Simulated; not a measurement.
# ReS3: one candidate structure, part 2 of 2

Where does ReS3 go from the start given, Cu3Au (L1_2) type (Pm-3m, No. 221)?

DFT PBE, scalar-relativistic, plane waves, PAW. The steps go on from the part before.

### 4 Full relaxation (candidate A)

input.yaml

```yaml
crystal:
  lattice:
    - [3.9036315446, 0.0, 0.0]
    - [0.0, 3.9036315446, 0.0]
    - [0.0, 0.0, 3.9036315446]
  atoms:
    - { symbol: Re, position: [0.0, 0.0, 0.0], spin: 0.36 }
    - { symbol: S, position: [0.0, 0.5, 0.5], spin: 0.18 }
    - { symbol: S, position: [0.5, 0.0, 0.5], spin: 0.18 }
    - { symbol: S, position: [0.5, 0.5, 0.0], spin: 0.18 }
basis:
  ecutwfc: 420
kpoints:
  mp_grid: { grid: [12, 12, 12] }
hamiltonian:
  xc: pbe
scf:
  occupations: { method: gaussian, width: 0.1 }
output:
  forces: true
  stress: true
  eigenvalues: true
  populations: true
magnetization:
  spin_polarized: true
relax:
  adjacent_minimum: "off"
  f_tol: 0.01
  max_steps: 80
  cell: { stress_tol: 0.05 }
```

The run is started by

```console
$ dft run input.yaml --threads 1 --pin off --max-ram 2560MiB --backend cpu --events-out ev --progress --plain --runs-dir out
```

The program printed, shortened:

```text
Warning: RAYON_NUM_THREADS=1 ignored (pool sized by the plan → 1); use --threads N
[...]
Pseudopotentials: kind: paw
Pseudopotential: Re, paw, valence charge 15, recommended cutoff 420 eV (normal), Re.paw
Pseudopotential: S, paw, valence charge 6, recommended cutoff 420 eV (normal), S.paw
Functional definition: PBE
[...]
Crystal: 4 atoms, lattice volume = 59.485 Å³
Basis set: ecut = 420 eV, 1189 PW (Γ), exchange–correlation on 54×54×54 points (8 copies of the dense FFT grid, shifted against one another)
Bands: 21, of which v1, the nominal top of the filled ones, is band 17 counted from 1 (16 counted from 0)
Symmetry: 48 space group operations
Space group: Pm-3m (ITA 221), of the structure as read, at distance tolerance 3.9e-5 Å
Magnetic group: BNS 221.92 (UNI 1594), of the structure as read, at distance tolerance 3.9e-5 Å
k-points: 84 of 1728
[...]
Starting moments: Σ|m| = 0.9 μB on 4 of 4 sites
[...]
WARN: the starting moments were not kept: the SCF closed with an absolute magnetisation of 9.7e-6 μB, where they sum to 0.9 μB in size (4 sites). That is at most 0.1 of that sum. Measured as dr2_m measures the in/out step, that magnetisation stands 1.3e-11 eV from none, at or under the [...]
        0.000000      -0.000000      -0.000997
  P = ⅓ Tr σ = -0.0010 GPa (-0.010 kbar)
--- Band table (eV; the first three rows and the last of 168) ---
[... band rows left out ...]
[...]
--- Relaxed structure (3 steps of the walk, 3 accepted, 1 SCFs on fresh bases) ---
  F+E_penalty+E_count = -13568.99316129 eV   max|allowed force component| = 5.456e-30 eV/Å   (the final SCF, on the basis selected at the relaxed cell)
  cell:  # Å, volume = 59.1994 Å³
    - [3.897377594668643, -1.2839532962581572e-34, 0.0]
    - [0.0, 3.897377594668643, 0.0]
    - [-3.209883240645393e-35, 0.0, 3.897377594668643]
  atoms:
    - { symbol: Re, position: [-1.562334479457484e-34, 2.0557032624441157e-35, 1.2334219574664393e-35] }
    - { symbol: S, position: [1.6445626099551172e-34, 0.49999999999999994, 0.49999999999999994] }
    - { symbol: S, position: [0.49999999999999994, 1.2334219574660533e-35, 0.49999999999999994] }
    - { symbol: S, position: [0.49999999999999994, 0.49999999999999994, -2.0557032624439404e-35] }
--- Löwdin populations: 4 sites ---
  site symbol       q [e]    m [muB]
     0     Re     14.6278    -0.0000
     1      S      5.9898     0.0000
     2      S      5.9898     0.0000
     3      S      5.9898     0.0000
  spilling = 0.012204 (of n_electrons = 33.000000)
```

Run time: 27 s. Hardware: 1 thread of Intel Xeon 6975P-C (Granite Rapids), shared host; peak memory 0.49 GiB.

Step by step:

```csv
step,E - E(step 1) (eV/cell),largest force component (eV/Å),pressure (GPa),volume (Å³)
1,0.0000,0.0000,-0.62,59.48
2,-0.0006,0.0000,0.17,59.12
3,-0.0006,0.0000,0.00,59.20
4,-0.0006,0.0000,0.00,59.20
```

Step 1 is the start. Step 4 repeats the geometry before it on a plane-wave basis chosen anew for that cell, so its energy need not be comparable with the rows above.

|  | before | after | change |
| --- | --- | --- | --- |
| a (Å) | 3.904 | 3.897 | -0.2 % |
| b (Å) | 3.904 | 3.897 | -0.2 % |
| c (Å) | 3.904 | 3.897 | -0.2 % |
| volume (Å³/atom) | 14.87 | 14.80 | -0.5 % |
| shortest distance (Å) | 2.760 | 2.756 | -0.2 % |
| space group (0.01 Å) | Pm-3m | Pm-3m | same |

The run keeps the 48 symmetry operations of the start, so it could not have lowered the symmetry.

By site:

```csv
atom,Löwdin electrons
Re1,14.63
S2,5.99
S3,5.99
S4,5.99
```

The Löwdin counts miss 0.40 of the 33 electrons, which the atomic orbitals do not span, so they are no charges.

### 5 Changing settings: ecutwfc left out

input.yaml

```yaml
crystal:
  lattice:
    - [3.8973775947, 0.0, 0.0]
    - [0.0, 3.8973775947, 0.0]
    - [0.0, 0.0, 3.8973775947]
  atoms:
    - { symbol: Re, position: [0.0, 0.0, 0.0], spin: 0.36 }
    - { symbol: S, position: [0.0, 0.5, 0.5], spin: 0.18 }
    - { symbol: S, position: [0.5, 0.0, 0.5], spin: 0.18 }
    - { symbol: S, position: [0.5, 0.5, 0.0], spin: 0.18 }
kpoints:
  mp_grid: { grid: [12, 12, 12] }
hamiltonian:
  xc: pbe
scf:
  occupations: { method: gaussian, width: 0.1 }
output:
  forces: true
  eigenvalues: true
  stress: true
magnetization:
  spin_polarized: true
```

The run is started by

```console
$ dft run input.yaml --threads 1 --pin off --max-ram 2560MiB --backend cpu --events-out ev --progress --plain --runs-dir out
```

The program printed, shortened:

```text
Warning: RAYON_NUM_THREADS=1 ignored (pool sized by the plan → 1); use --threads N
[...]
[... 4 set-up lines as earlier in the session ...]
[...]
Crystal: 4 atoms, lattice volume = 59.199 Å³
Basis set: ecut = 420 eV, 1189 PW (Γ), exchange–correlation on 54×54×54 points (8 copies of the dense FFT grid, shifted against one another)
Bands: 21, of which v1, the nominal top of the filled ones, is band 17 counted from 1 (16 counted from 0)
[... 2 set-up lines as earlier in the session ...]
Magnetic group: BNS 221.92 (UNI 1594), of the structure as read, at distance tolerance 3.9e-5 Å
k-points: 84 of 1728
[...]
Starting moments: Σ|m| = 0.9 μB on 4 of 4 sites
[...]
WARN: the starting moments were not kept: the SCF closed with an absolute magnetisation of 6.5e-6 μB, where they sum to 0.9 μB in size (4 sites). That is at most 0.1 of that sum. Measured as dr2_m measures the in/out step, that magnetisation stands 7.1e-12 eV from none, at or under the [...]
SCF converged after 9 iterations
Magnetization: -0.0000 μB (16.5000 up, 16.5000 down)
Absolute magnetization: 0.0000 μB (∫|ρ↑−ρ↓|, with the PAW one-centre terms)
Spin contamination: 0.0000 ħ² per cell (⟨S²⟩ above its minimum at these occupations)
Per-site moments (μB) at R_I (Å): [(-3.239296218875052e-6, 1.1367931269984655), (1.132981758360165e-7, 1.1367931269984655), (1.1329817585813155e-7, 1.1367931269984655), (1.1329817587474453e-7, 1.1367931269984655)]
Free energy (F): -13568.993161 eV
[...]
E sigma→0 (E₀):  -13568.986003 eV
Entropy (-TS):   -0.014317 eV (-3.579 meV/atom)
Fermi energy:    14.184909 eV
[...]
--- Forces (eV/Å), atoms counted from 1 ---
  atom   1  Re    -0.00000000     0.00000000     0.00000000
  atom   2  S      0.00000000     0.00000000     0.00000000
  atom   3  S      0.00000000    -0.00000000    -0.00000000
  atom   4  S      0.00000000    -0.00000000     0.00000000
[...]
--- Stress (GPa, compression-positive) ---
       -0.001020       0.000000       0.000000
        0.000000      -0.001020       0.000000
        0.000000      -0.000000      -0.001020
  P = ⅓ Tr σ = -0.0010 GPa (-0.010 kbar)
--- Band table (eV; the first three rows and the last of 168) ---
[... band rows left out ...]
[...]
```

Wall time 6.4 s (1 thread of Intel Xeon 6975P-C (Granite Rapids), shared host); peak memory 0.47 GiB.

```csv
run,ending,energy change,pressure (GPa),gap (eV),force (eV/Å),cycles,time
step 4,converged,0,0.0,0.00,0.00,-,27 s
variant,converged,0.0 meV/atom,0.0,0.00,0.00,9,6.4 s
```

The changed keys (ecutwfc) make no visible difference here (energy 0.0 meV/atom).

### 6 What came out

The summary covers parts 1 to 2.

Formation energies count from the elements, computed with the same settings in runs not shown here.

Rows marked E are candidates relaxed earlier by the same steps.

| candidate | start | space group at the end | atoms | volume (Å³/atom) | energy above the lowest (meV/atom) | gap on the mesh (eV) | formation energy (eV/atom) |
| --- | --- | --- | --- | --- | --- | --- | --- |
| E1 | BiF3 (D0_3) type (Fm-3m, No. 225) | Fm-3m | 4 | 14.10 | 0.0 | 0.00 | +0.794 |
| A | Cu3Au (L1_2) type (Pm-3m, No. 221) | Pm-3m | 4 | 14.80 | 522.9 | 0.00 | +1.317 |

In words: The lowest is E1, in Fm-3m; A follows 523 meV/atom higher. Other structures, not tried here, may lie lower. The lowest formation energy here, +0.79 eV/atom, is positive, so the elements lie lower than the structures tried; another structure of the compound can lie lower. The runs treat Re without spin-orbit coupling.
